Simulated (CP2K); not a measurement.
# A workflow on CH5GeO2S (SMILES C[S](=O)(=O)[GeH2]), part 2 of 2

CP2K 2026.2. Earlier steps stand in the parts before.

## Step 3: The harmonic vibrations at PM3 (run 2)

File mol.inp:

```
&GLOBAL
    PROJECT_NAME mol
    RUN_TYPE VIBRATIONAL_ANALYSIS
    PRINT_LEVEL LOW
&END GLOBAL

! normal modes by finite differences
&VIBRATIONAL_ANALYSIS
    DX 0.02
    INTENSITIES T
    NPROC_REP 1
    ! extra output
    &PRINT
        &PROGRAM_RUN_INFO ON
        &END PROGRAM_RUN_INFO
    &END PRINT
&END VIBRATIONAL_ANALYSIS

&FORCE_EVAL
    METHOD QS
    &DFT
        MULTIPLICITY 2
        UKS T
        &QS
            METHOD PM3
            EPS_DEFAULT 1.0E-10
            &SE
                &COULOMB
                    CUTOFF [angstrom] 50
                    RC_RANGE [angstrom] 0
                &END COULOMB
                &EXCHANGE
                    CUTOFF [angstrom] 50
                    RC_RANGE [angstrom] 0
                &END EXCHANGE
            &END SE
        &END QS
        ! cluster boundary conditions
        &POISSON
            PERIODIC NONE
            POISSON_SOLVER ANALYTIC
        &END POISSON
        ! self-consistent field
        &SCF
            SCF_GUESS ATOMIC
            EPS_SCF 1.0E-08
            MAX_SCF 100
            ADDED_MOS 2
            &DIAGONALIZATION
                ALGORITHM STANDARD
            &END DIAGONALIZATION
            &MIXING
                METHOD DIRECT_P_MIXING
                ALPHA 0.4
            &END MIXING
        &END SCF
        ! extra output
        &PRINT
            &MOMENTS
                PERIODIC F
                REFERENCE COM
                MAX_MOMENT 1
            &END MOMENTS
            &MULLIKEN OFF
            &END MULLIKEN
            &HIRSHFELD OFF
            &END HIRSHFELD
        &END PRINT
    &END DFT
    ! structure
    &SUBSYS
        ! vacuum box
        &CELL
            ABC 15.6 16.5 15
            PERIODIC NONE
        &END CELL
        &COORD
            UNIT bohr
            C     13.0733786    13.4257596    15.3819776
            S     16.1355853    14.0971396    14.0988611
            O     18.0962063    12.7821018    15.6195086
            O     16.1276975    13.5357549    11.3477014
            Ge    16.1888245    18.6332306    14.8762245
            H     12.8713555    11.4279014    15.9205571
            H     12.6581604    14.5273697    17.0919530
            H     11.5459318    13.8152567    14.0299334
            H     14.2792071    19.5786492    16.6037932
            H     18.3705984    20.0177951    13.9353393
        &END COORD
        &TOPOLOGY
            &CENTER_COORDINATES
            &END CENTER_COORDINATES
        &END TOPOLOGY
    &END SUBSYS
&END FORCE_EVAL
```

Launch:

```console
$ OMP_NUM_THREADS=1 cp2k.psmp -i mol.inp > mol.out 2>&1
```

What it wrote:

```text
CP2K| version string:                                       CP2K version 2026.2
 CP2K| Input file name                                                   mol.inp

 GLOBAL| Basis set file name                                           BASIS_SET
 GLOBAL| Potential file name                                           POTENTIAL
 GLOBAL| Coordinate file name                                      __STD_INPUT__
 GLOBAL| Method name                                                        CP2K
 GLOBAL| Project name                                                        mol
 GLOBAL| Run type                                           VIBRATIONAL_ANALYSIS
 GLOBAL| FFT library                                                       FFTW3
 GLOBAL| Diagonalization library                                       ScaLAPACK
 GLOBAL| Global print level                                                  LOW
 GLOBAL| Total number of message passing processes                             1
 GLOBAL| Number of threads for this process                                    1
 GLOBAL| CPU model name                                                  UNKNOWN

 GENERATE|  Preliminary Number of Bonds generated:                             0
 GENERATE|  Achieved consistency in connectivity generation.

                                   2008 - 2015

 SEMIEMPIRICAL|                             Coulomb Integral cutoff/taper values
 SEMIEMPIRICAL| Cutoff [a.u.]                                             94.486
 SEMIEMPIRICAL| Taper  [a.u.]                                             94.486
 SEMIEMPIRICAL| Range  [a.u.]                                              0.000

 SEMIEMPIRICAL|                            Exchange Integral cutoff/taper values
 SEMIEMPIRICAL| Cutoff [a.u.]                                             94.486
 SEMIEMPIRICAL| Taper  [a.u.]                                             94.486
 SEMIEMPIRICAL| Range  [a.u.]                                              0.000

 TOTAL NUMBERS AND MAXIMUM NUMBERS

  Total number of            - Atomic kinds:                                   5
                             - Atoms:                                         10
                             - Shell sets:                                    15
                             - Shells:                                        15
                             - Primitive Cartesian functions:                 90
                             - Cartesian basis functions:                     25
                             - Spherical basis functions:                     25

  Maximum angular momentum of the orbital basis functions:                     1

 SCF PARAMETERS         Density guess:                                    ATOMIC
                        --------------------------------------------------------
                        max_scf:                                             100
                        max_scf_history:                                       0
                        max_diis:                                              4
                        --------------------------------------------------------
                        eps_scf:                                        1.00E-08
                        eps_scf_history:                                0.00E+00
                        eps_diis:                                       1.00E-01
                        eps_eigval:                                     1.00E-05
                        --------------------------------------------------------
                        level_shift [a.u.]:                             0.000000
                        added MOs                                         2    2
                        --------------------------------------------------------
                        Mixing method:                           DIRECT_P_MIXING
                        --------------------------------------------------------
                        No outer SCF

Program received signal SIGABRT: Process abort signal.

Backtrace for this error:
#0  0x552c152ef957 in ???
#1  0x552c35ba4cac in __pthread_kill_implementation
#2  0x552c35b4bfb7 in raise
#3  0x552c35b35d37 in abort
#4  0x552c159c2d83 in ???
#5  0x552c159c4297 in ???
#6  0x552c168999ab in ???
#7  0x552c168a3c7b in ???
#8  0x552c1671555b in ???
#9  0x552c155a4d13 in ???
#10  0x552c1539a0cf in ???
#11  0x552c15395f43 in ???
#12  0x552c153969cb in ???
#13  0x552c17954dcb in ???
#14  0x552c16f8807b in ???
#15  0x552c15c76e43 in ???
#16  0x552c15c79d0b in ???
#17  0x552c15390db3 in ???
#18  0x552c1538ef13 in ???
#19  0x552c35b36573 in __libc_start_call_main
#20  0x552c35b36657 in __libc_start_main_impl
#21  0x552c1538f06f in ???
#22  0xffffffffffffffff in ???
```

Wall time 0.51 s (1 thread of Arm Neoverse V1, shared host).

The job broke off with an error.

## Step 4: Results

This closing draws on all 2 parts.

| quantity | value |
| --- | --- |
| run 1, PM3: total energy at the end | -38.74980 Eh |
| run 1, PM3: dipole moment | 4.14 D |
| run 1, PM3: heat of formation | -24.3 kcal/mol |
| run 2, PM3 | no result (crashed) |

**Reading.** The optimisation (run 1, PM3) took 23 steps. 1 of the 2 runs did not end normally.
